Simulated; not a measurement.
# Si on a two-dimensional sheet of VSeS of the 1T type: a probe moved over the surface at fixed height

How does the energy of Si on a two-dimensional sheet of VSeS of the 1T type (3 atoms of substrate and one adsorbate in a 1 × 1 cell) change over two coordinates at once? A grid of runs gives the map.

Program: an electronic-structure code. Level of theory: DFT PBE+D3(BJ), scalar-relativistic, plane waves, PAW. These are calculated values, not measurements.

2 further runs of the same task are left out: 2 set aside as unsound or not needed.

## (1) Starting point

Symmetry: P3m1, No. 156, trigonal system. The conventional cell has a = 3.221 Å, b = 3.221 Å, c = 32.000 Å, α = 90.00°, β = 90.00°, γ = 120.00°. V (site symmetry 3m) has 3 S at 2.33 Å and 3 Se at 2.48 Å as nearest neighbours. Around S (site symmetry 3m) lie 3 V at 2.33 Å. Around Se (site symmetry 3m) lie 3 V at 2.48 Å.

Structure file:

```
CELL_PARAMETERS angstrom
3.22057 0.00000 0.00000
-1.61028 2.78909 0.00000
0.00000 0.00000 32.00000
ATOMIC_POSITIONS crystal
V 0.00000 0.00000 0.50245
S 0.33333 0.66667 0.54654
Se 0.66667 0.33333 0.45100
```

This sheet was relaxed beforehand with the same method; its gap on the mesh is none (metal).

## (2) The grid

Atoms count from 1 in the order of the input.

Si is moved over the surface cell at a fixed height above a rigid substrate; the origin of the map has the adsorbate above S2; the height is held at 3.30 Å.

The axes are (1) position of Si4 along the first surface vector, from above S2: 6 values from 0.000 to 0.833, periodic; (2) position of Si4 along the second surface vector, from above S2: 6 values from 0.000 to 0.833, periodic.

Nothing else is relaxed. Points are written as (first, second).

The two vectors of the plane (Å): (3.221, 0.000, 0.000); (-1.610, 2.789, 0.000).

Below, 8 of the grid's runs; all are launched alike.

## (3) The run at (0/6, 0/6) of the map's two axes

The cell repeats along c, and a dipole correction in the vacuum removes the field between the copies.

Contents of input.yaml:

```yaml
crystal:
  lattice:
    - [3.2205658309, 0.0, 0.0]
    - [-1.6102829154, 2.7890918241, 0.0]
    - [0.0, 0.0, 20.3573880199]
  atoms:
    - { symbol: V, position: [0.0, 0.0, 0.2773695587], spin: 0.51 }
    - { symbol: S, position: [0.3333333333, 0.6666666667, 0.3466745347] }
    - { symbol: Se, position: [0.6666666667, 0.3333333333, 0.1964888617] }
    - { symbol: Si, position: [0.3333333333, 0.6666666667, 0.5087778457], spin: 2.0 }
basis:
  ecutwfc: 420
kpoints:
  mp_grid: { grid: [9, 9, 1] }
hamiltonian:
  xc: pbe
  dispersion: d3bj
scf:
  occupations: { method: gaussian, width: 0.1 }
output:
  forces: true
  eigenvalues: true
  populations: true
magnetization:
  spin_polarized: true
efield:
  axis: 3
  dipole_correction: true
  ramp_width: 0.04
```

The run is started by

```sh
dft run input.yaml --threads 1 --pin off --max-ram 3072MiB --backend cpu --events-out ev --progress --plain --runs-dir out
```

The program printed (excerpt; [...] marks lines left out):

```text
Warning: RAYON_NUM_THREADS=1 ignored (pool sized by the plan → 1); use --threads N
[...]
Pseudopotentials: kind: paw
Pseudopotential: V, paw, valence charge 13, recommended cutoff 420 eV (normal), V.paw
Pseudopotential: S, paw, valence charge 6, recommended cutoff 420 eV (normal), S.paw
Pseudopotential: Se, paw, valence charge 16, recommended cutoff 420 eV (normal), Se.paw
Pseudopotential: Si, paw, valence charge 4, recommended cutoff 420 eV (normal), Si.paw
Functional definition: PBE
[...]
Crystal: 4 atoms, lattice volume = 182.859 Å³
Basis set: ecut = 420 eV, 3669 PW (Γ), exchange–correlation on 48×48×288 points (8 copies of the dense FFT grid, shifted against one another)
Bands: 25, of which v1, the nominal top of the filled ones, is band 20 counted from 1 (19 counted from 0)
Symmetry: 6 space group operations
k-points: 12 of 81 (time reversal used)
[...]
Starting moments: Σ|m| = 2.51 μB on 2 of 4 sites
[...]
SCF iter   1: F=—  HF=-9922.041802 eV  |F-HF|=—  |Δ(HF+E_count)|=         —  Δρ=2.51e-2 (↑2.51e-2 ↓1.51e-2)  dr2=8.26e0  dr2_m=3.36e-1  M=0.447 μB ∫|m|=0.527 μB  β_m=0.36  ethr=3.10e-3  p=0.000 e·Å  D=5.88e-6 V/Å  ΔV_dip=-0.00 eV  dr2_dipole=2.24e0  V_vac-E_F(+/−)=5.75/5.75 eV  ⟨swp⟩=8.3  [...]
spin=Collinear: LDOS preconditioning applied to the charge; magnetization (m = ρ↑ − ρ↓) channel mixes plain (no charge-response kernel on spin).
[...]
density mixer auto → msr1: a metal under ldos (density of states about μ 1.18 of a free-electron gas's, 12 screened modes)
[...]
WARN: the starting moments were not kept: the SCF closed with an absolute magnetisation of 3.6e-5 μB, where they sum to 2.51 μB in size (2 sites). That is at most 0.1 of that sum. Measured as dr2_m measures the in/out step, that magnetisation stands 1.4e-10 eV from none, at or under the [...]
SCF converged after 15 iterations
Magnetization: 0.0000 μB (19.5000 up, 19.5000 down)
Absolute magnetization: 0.0000 μB (∫|ρ↑−ρ↓|, with the PAW one-centre terms)
Spin contamination: 0.0000 ħ² per cell (⟨S²⟩ above its minimum at these occupations)
Per-site moments (μB) at R_I (Å): [(2.09779798293121e-6, 0.9628051697178246), (-1.8887400113310493e-8, 0.9628051697178246), (-4.758981460902086e-7, 1.0244938324976396), (2.1265114791214488e-5, 1.3284834052415968)]
Free energy (F): -9921.144987 eV
[...]
E sigma→0 (E₀):  -9921.138978 eV
Entropy (-TS):   -0.012019 eV (-3.005 meV/atom)
Fermi energy:    1.199337 eV
Dipole field:    D = 0.026069 V/Å  (p = 0.026344 e·Å, saw-weighted, corrected)
Work function:   Φ+ = 4.3744 eV   Φ− = 4.9051 eV
Levels:          The Fermi level and band energies are counted from a zero that moves with the ramp; work functions are not
[...]
--- Forces (eV/Å), atoms counted from 1 ---
  atom   1  V     -0.00000000    -0.00000000     0.31073165
  atom   2  S      0.00000000    -0.00000000     0.23866996
  atom   3  Se     0.00000000     0.00000000    -0.02212262
  atom   4  Si     0.00000000    -0.00000000    -0.52728377
[...]
--- Band table (eV; the first three rows and the last of 24) ---
[... band rows left out ...]
[...]
--- Löwdin populations: 4 sites ---
  site symbol       q [e]    m [muB]
     0      V     12.4049     0.0000
     1      S      6.2329    -0.0000
     2     Se     16.1795    -0.0000
     3     Si      3.9516     0.0000
  spilling = 0.005927 (of n_electrons = 39.000000)
```

Wall time 17 s (1 thread of Intel Xeon Platinum 8488C (Sapphire Rapids), shared host); peak memory 0.53 GiB.

Read from this run: work function 4.37 eV (top face), 4.91 eV (bottom face); dipole along +c 0.026 e·Å per cell.

## (4) Point (0/6, 2/6) of the map's two axes

Changes to input.yaml since step 3:

```diff
@@ -9,3 +9,3 @@
     - { symbol: Se, position: [0.6666666667, 0.3333333333, 0.1964888617] }
-    - { symbol: Si, position: [0.3333333333, 0.6666666667, 0.5087778457], spin: 2.0 }
+    - { symbol: Si, position: [0.3333333333, 1.0, 0.5087778457], spin: 2.0 }
 basis:
```

The run is started by

```sh
dft run input.yaml --threads 1 --pin off --max-ram 3072MiB --backend cpu --events-out ev --progress --plain --runs-dir out
```

The program printed (excerpt; [...] marks lines left out):

```text
Warning: RAYON_NUM_THREADS=1 ignored (pool sized by the plan → 1); use --threads N
[...]
[... 6 set-up lines as earlier in the session ...]
[...]
Crystal: 4 atoms, lattice volume = 182.859 Å³
Basis set: ecut = 420 eV, 3669 PW (Γ), exchange–correlation on 48×48×288 points (8 copies of the dense FFT grid, shifted against one another)
Bands: 25, of which v1, the nominal top of the filled ones, is band 20 counted from 1 (19 counted from 0)
Symmetry: 1 space group operations
k-points: 41 of 81 (time reversal used)
[...]
Starting moments: Σ|m| = 2.51 μB on 2 of 4 sites
[...]
WARN: the starting moments were not kept: the SCF closed with an absolute magnetisation of 1.2e-5 μB, where they sum to 2.51 μB in size (2 sites). That is at most 0.1 of that sum. Measured as dr2_m measures the in/out step, that magnetisation stands 1.7e-11 eV from none, at or under the [...]
Per-site moments (μB) at R_I (Å): [(-8.030399133270473e-7, 0.9628051696530499), (-2.1929306718402742e-7, 0.9628051696530499), (-3.707029705350701e-8, 1.0244938324367654), (2.0237623096937564e-6, 1.3284834052289576)]
Free energy (F): -9921.069702 eV
[...]
E sigma→0 (E₀):  -9921.063311 eV
Entropy (-TS):   -0.012780 eV (-3.195 meV/atom)
Fermi energy:    1.154227 eV
Dipole field:    D = 0.022879 V/Å  (p = 0.023121 e·Å, saw-weighted, corrected)
Work function:   Φ+ = 4.4631 eV   Φ− = 4.9289 eV
Levels:          The Fermi level and band energies are counted from a zero that moves with the ramp; work functions are not
[...]
--- Forces (eV/Å), atoms counted from 1 ---
  atom   1  V     -0.01231599     0.01313778     0.23362830
  atom   2  S     -0.04363240     0.04965511     0.12956646
  atom   3  Se     0.00036528     0.00354217    -0.01553526
  atom   4  Si     0.05558292    -0.06633466    -0.34766366
[...]
--- Band table (eV; the first three rows and the last of 82) ---
[... band rows left out ...]
[...]
--- Löwdin populations: 4 sites ---
  site symbol       q [e]    m [muB]
     0      V     12.3999    -0.0000
     1      S      6.2451    -0.0000
     2     Se     16.1795    -0.0000
     3     Si      3.9435     0.0000
  spilling = 0.005949 (of n_electrons = 39.000000)
```

It took 53 s on 1 thread of Intel Xeon Platinum 8488C (Sapphire Rapids), shared host; peak memory 0.67 GiB.

Read from this run: work function 4.46 eV (top face), 4.93 eV (bottom face); dipole along +c 0.023 e·Å per cell.

## (5) Point (2/6, 4/6) of the map's two axes

Changes to input.yaml since step 4:

```diff
@@ -9,3 +9,3 @@
     - { symbol: Se, position: [0.6666666667, 0.3333333333, 0.1964888617] }
-    - { symbol: Si, position: [0.3333333333, 1.0, 0.5087778457], spin: 2.0 }
+    - { symbol: Si, position: [0.6666666667, 1.3333333333, 0.5087778457], spin: 2.0 }
 basis:
```

The run is started by

```sh
dft run input.yaml --threads 1 --pin off --max-ram 3072MiB --backend cpu --events-out ev --progress --plain --runs-dir out
```

The program printed (excerpt; [...] marks lines left out):

```text
[...]
WARN: the starting moments were not kept: the SCF closed with an absolute magnetisation of 1.0e-5 μB, where they sum to 2.51 μB in size (2 sites). That is at most 0.1 of that sum. Measured as dr2_m measures the in/out step, that magnetisation stands 1.2e-11 eV from none, at or under the [...]
SCF converged after 15 iterations
Magnetization: 0.0000 μB (19.5000 up, 19.5000 down)
Absolute magnetization: 0.0000 μB (∫|ρ↑−ρ↓|, with the PAW one-centre terms)
Spin contamination: 0.0000 ħ² per cell (⟨S²⟩ above its minimum at these occupations)
Per-site moments (μB) at R_I (Å): [(-1.133488907029994e-6, 0.9628051697178246), (5.696360303486259e-8, 0.9628051697178246), (4.2717625931844953e-7, 1.0244938324976396), (1.3857622608860342e-6, 1.3284834052415968)]
Free energy (F): -9921.045457 eV
[...]
E sigma→0 (E₀):  -9921.039200 eV
Entropy (-TS):   -0.012515 eV (-3.129 meV/atom)
Fermi energy:    1.139521 eV
Dipole field:    D = 0.020921 V/Å  (p = 0.021142 e·Å, saw-weighted, corrected)
Work function:   Φ+ = 4.5019 eV   Φ− = 4.9278 eV
Levels:          The Fermi level and band energies are counted from a zero that moves with the ramp; work functions are not
[...]
--- Forces (eV/Å), atoms counted from 1 ---
  atom   1  V      0.00000000    -0.00000000     0.20734154
  atom   2  S     -0.00000000    -0.00000000     0.08630881
  atom   3  Se     0.00000000     0.00000000    -0.01234523
  atom   4  Si     0.00000000    -0.00000000    -0.28130344
[...]
--- Band table (eV; the first three rows and the last of 24) ---
  k-point 0 ↑: bands = ["-63.5770", "-46.6296", "-46.6296", "-46.5746", "-46.5746", "-46.5539", "-37.4089", "-37.4089", "-37.3591", "-13.5469", "-12.4493", "-7.7773", "-4.4777", "-1.5661", "-1.5089", "-1.5089", "-0.0713", "1.0195", "1.0195", "1.4615", "1.9448", "1.9448", "4.5404", [...]
--- Löwdin populations: 4 sites ---
  site symbol       q [e]    m [muB]
     0      V     12.3970    -0.0000
     1      S      6.2494     0.0000
     2     Se     16.1794     0.0000
     3     Si      3.9425     0.0000
  spilling = 0.005943 (of n_electrons = 39.000000)
```

Wall time 17 s (1 thread of Intel Xeon Platinum 8488C (Sapphire Rapids), shared host); peak memory 0.54 GiB.

Read from this run: work function 4.50 eV (top face), 4.93 eV (bottom face); dipole along +c 0.021 e·Å per cell.

## (6) Changed: mp_grid.grid [11, 11, 1]

Changes to input.yaml since step 5:

```diff
@@ -13,3 +13,3 @@
 kpoints:
-  mp_grid: { grid: [9, 9, 1] }
+  mp_grid: { grid: [11, 11, 1] }
 hamiltonian:
@@ -22,3 +22,2 @@
   eigenvalues: true
-  populations: true
 magnetization:
```

The run is started by

```sh
dft run input.yaml --threads 1 --pin off --max-ram 3072MiB --backend cpu --events-out ev --progress --plain --runs-dir out
```

The program printed (excerpt; [...] marks lines left out):

```text
Warning: RAYON_NUM_THREADS=1 ignored (pool sized by the plan → 1); use --threads N
[...]
[... 6 set-up lines as earlier in the session ...]
[...]
Crystal: 4 atoms, lattice volume = 182.859 Å³
Basis set: ecut = 420 eV, 3669 PW (Γ), exchange–correlation on 48×48×288 points (8 copies of the dense FFT grid, shifted against one another)
Bands: 25, of which v1, the nominal top of the filled ones, is band 20 counted from 1 (19 counted from 0)
[... 1 set-up line as earlier in the session ...]
k-points: 16 of 121 (time reversal used)
[...]
Starting moments: Σ|m| = 2.51 μB on 2 of 4 sites
[...]
WARN: the starting moments were not kept: the SCF closed with an absolute magnetisation of 1.1e-4 μB, where they sum to 2.51 μB in size (2 sites). That is at most 0.1 of that sum. Measured as dr2_m measures the in/out step, that magnetisation stands 9.3e-10 eV from none, at or under the [...]
SCF converged after 28 iterations
Magnetization: -0.0001 μB (19.5000 up, 19.5000 down)
Absolute magnetization: 0.0001 μB (∫|ρ↑−ρ↓|, with the PAW one-centre terms)
Spin contamination: 0.0000 ħ² per cell (⟨S²⟩ above its minimum at these occupations)
Per-site moments (μB) at R_I (Å): [(1.0064480355165259e-5, 0.9628051697178246), (-2.9631598901458686e-6, 0.9628051697178246), (-1.7015902441041231e-6, 1.0244938324976396), (-5.9427014344670964e-5, 1.3284834052415968)]
Free energy (F): -9921.043953 eV
[...]
E sigma→0 (E₀):  -9921.032771 eV
Entropy (-TS):   -0.022365 eV (-5.591 meV/atom)
Fermi energy:    1.147337 eV
Dipole field:    D = 0.017456 V/Å  (p = 0.017640 e·Å, saw-weighted, corrected)
Work function:   Φ+ = 4.4982 eV   Φ− = 4.8536 eV
Levels:          The Fermi level and band energies are counted from a zero that moves with the ramp; work functions are not
[...]
--- Forces (eV/Å), atoms counted from 1 ---
  atom   1  V      0.00000000    -0.00000000     0.15164675
  atom   2  S      0.00000000    -0.00000000     0.11577405
  atom   3  Se     0.00000000    -0.00000000     0.01747466
  atom   4  Si     0.00000000    -0.00000000    -0.28489097
[...]
--- Band table (eV; the first three rows and the last of 32) ---
[... band rows left out ...]
[...]
```

Run time: 60 s. Hardware: 1 thread of Intel Xeon Platinum 8488C (Sapphire Rapids), shared host; peak memory 0.55 GiB.

| run | ending | energy change | gap (eV) | force (eV/Å) | cycles | time |
| --- | --- | --- | --- | --- | --- | --- |
| step 5 | converged | 0 | 0.00 | 0.28 | 15 | 17 s |
| variant | converged | +0.4 meV/atom | 0.00 | 0.28 | 28 | 60 s |

Changing the k-point mesh leaves the energy as it was (+0.4 meV/atom). Cost: 28 SCF cycles against 15, 60 s against 17 s.

## (7) The run at (4/6, 2/6) of the map's two axes

Changes to input.yaml since step 5:

```diff
@@ -9,3 +9,3 @@
     - { symbol: Se, position: [0.6666666667, 0.3333333333, 0.1964888617] }
-    - { symbol: Si, position: [0.6666666667, 1.3333333333, 0.5087778457], spin: 2.0 }
+    - { symbol: Si, position: [1.0, 1.0, 0.5087778457], spin: 2.0 }
 basis:
```

The run is started by

```sh
dft run input.yaml --threads 1 --pin off --max-ram 3072MiB --backend cpu --events-out ev --progress --plain --runs-dir out
```

The program printed (excerpt; [...] marks lines left out):

```text
[...]
WARN: the starting moments were not kept: the SCF closed with an absolute magnetisation of 6.0e-6 μB, where they sum to 2.51 μB in size (2 sites). That is at most 0.1 of that sum. Measured as dr2_m measures the in/out step, that magnetisation stands 6.9e-12 eV from none, at or under the [...]
SCF converged after 16 iterations
Magnetization: -0.0000 μB (19.5000 up, 19.5000 down)
Absolute magnetization: 0.0000 μB (∫|ρ↑−ρ↓|, with the PAW one-centre terms)
Spin contamination: 0.0000 ħ² per cell (⟨S²⟩ above its minimum at these occupations)
Per-site moments (μB) at R_I (Å): [(-1.7771841370556973e-6, 0.9628051697178246), (1.343942330654688e-7, 0.9628051697178246), (1.4754313551781065e-8, 1.0244938324976396), (6.458070196793387e-7, 1.3284834052415968)]
Free energy (F): -9921.019196 eV
[...]
E sigma→0 (E₀):  -9921.011217 eV
Entropy (-TS):   -0.015958 eV (-3.990 meV/atom)
Fermi energy:    1.131549 eV
Dipole field:    D = 0.020785 V/Å  (p = 0.021004 e·Å, saw-weighted, corrected)
Work function:   Φ+ = 4.5142 eV   Φ− = 4.9374 eV
Levels:          The Fermi level and band energies are counted from a zero that moves with the ramp; work functions are not
[...]
--- Forces (eV/Å), atoms counted from 1 ---
  atom   1  V     -0.00000000    -0.00000000     0.17159243
  atom   2  S      0.00000000     0.00000000     0.06670671
  atom   3  Se     0.00000000     0.00000000    -0.00931757
  atom   4  Si    -0.00000000     0.00000000    -0.22898202
[...]
--- Band table (eV; the first three rows and the last of 24) ---
  k-point 0 ↑: bands = ["-63.5678", "-46.6261", "-46.6261", "-46.5714", "-46.5714", "-46.5508", "-37.4013", "-37.4013", "-37.3477", "-13.5421", "-12.4428", "-7.7858", "-4.4741", "-1.5658", "-1.5021", "-1.5021", "-0.0717", "1.0271", "1.0271", "1.4643", "1.9505", "1.9505", "4.5477", [...]
--- Löwdin populations: 4 sites ---
  site symbol       q [e]    m [muB]
     0      V     12.3972    -0.0000
     1      S      6.2531     0.0000
     2     Se     16.1796     0.0000
     3     Si      3.9366     0.0000
  spilling = 0.005987 (of n_electrons = 39.000000)
```

Wall time 58 s (1 thread of Intel Xeon Platinum 8488C (Sapphire Rapids), shared host); peak memory 0.54 GiB.

From the log: work function 4.51 eV (top face), 4.94 eV (bottom face); dipole along +c 0.021 e·Å per cell.

## (8) Grid point (0/6, 1/6) of the map's two axes

Changes to input.yaml since step 7:

```diff
@@ -9,3 +9,3 @@
     - { symbol: Se, position: [0.6666666667, 0.3333333333, 0.1964888617] }
-    - { symbol: Si, position: [1.0, 1.0, 0.5087778457], spin: 2.0 }
+    - { symbol: Si, position: [0.3333333333, 0.8333333333, 0.5087778457], spin: 2.0 }
 basis:
```

The run is started by

```sh
dft run input.yaml --threads 1 --pin off --max-ram 3072MiB --backend cpu --events-out ev --progress --plain --runs-dir out
```

The program printed (excerpt; [...] marks lines left out):

```text
[...]
WARN: the starting moments were not kept: the SCF closed with an absolute magnetisation of 2.9e-5 μB, where they sum to 2.51 μB in size (2 sites). That is at most 0.1 of that sum. Measured as dr2_m measures the in/out step, that magnetisation stands 8.8e-11 eV from none, at or under the [...]
SCF converged after 15 iterations
Magnetization: 0.0000 μB (19.5000 up, 19.5000 down)
Absolute magnetization: 0.0000 μB (∫|ρ↑−ρ↓|, with the PAW one-centre terms)
Spin contamination: 0.0000 ħ² per cell (⟨S²⟩ above its minimum at these occupations)
Per-site moments (μB) at R_I (Å): [(2.9510276241509527e-6, 0.9628051696530499), (-1.7383349913656736e-7, 0.9628051696530499), (-6.035672219816706e-7, 1.0244938324367654), (1.5080264148297548e-5, 1.3284834052289576)]
Free energy (F): -9921.120002 eV
[...]
E sigma→0 (E₀):  -9921.113963 eV
Entropy (-TS):   -0.012077 eV (-3.019 meV/atom)
Fermi energy:    1.184761 eV
Dipole field:    D = 0.025088 V/Å  (p = 0.025352 e·Å, saw-weighted, corrected)
Work function:   Φ+ = 4.4025 eV   Φ− = 4.9133 eV
Levels:          The Fermi level and band energies are counted from a zero that moves with the ramp; work functions are not
[...]
--- Forces (eV/Å), atoms counted from 1 ---
  atom   1  V     -0.00885656     0.01123663     0.28560250
  atom   2  S     -0.03597444     0.05647845     0.20287300
  atom   3  Se    -0.00102203     0.00357695    -0.01982963
  atom   4  Si     0.04585299    -0.07129180    -0.46865010
[...]
--- Band table (eV; the first three rows and the last of 82) ---
  k-point 0 ↑: bands = ["-63.5488", "-46.6042", "-46.6042", "-46.5493", "-46.5492", "-46.5285", "-37.3876", "-37.3864", "-37.3213", "-13.5389", "-12.4606", "-7.7514", "-4.4945", "-1.5981", "-1.5047", "-1.5025", "-0.0317", "1.0402", "1.0435", "1.5010", "1.9469", "1.9477", "4.5471", [...]
--- Löwdin populations: 4 sites ---
  site symbol       q [e]    m [muB]
     0      V     12.4033     0.0000
     1      S      6.2369    -0.0000
     2     Se     16.1795    -0.0000
     3     Si      3.9489     0.0000
  spilling = 0.005933 (of n_electrons = 39.000000)
```

Run time: 51 s. Hardware: 1 thread of Intel Xeon Platinum 8488C (Sapphire Rapids), shared host; peak memory 0.67 GiB.

This gives work function 4.40 eV (top face), 4.91 eV (bottom face); dipole along +c 0.025 e·Å per cell.

(Part 1 of 2 ends here.)
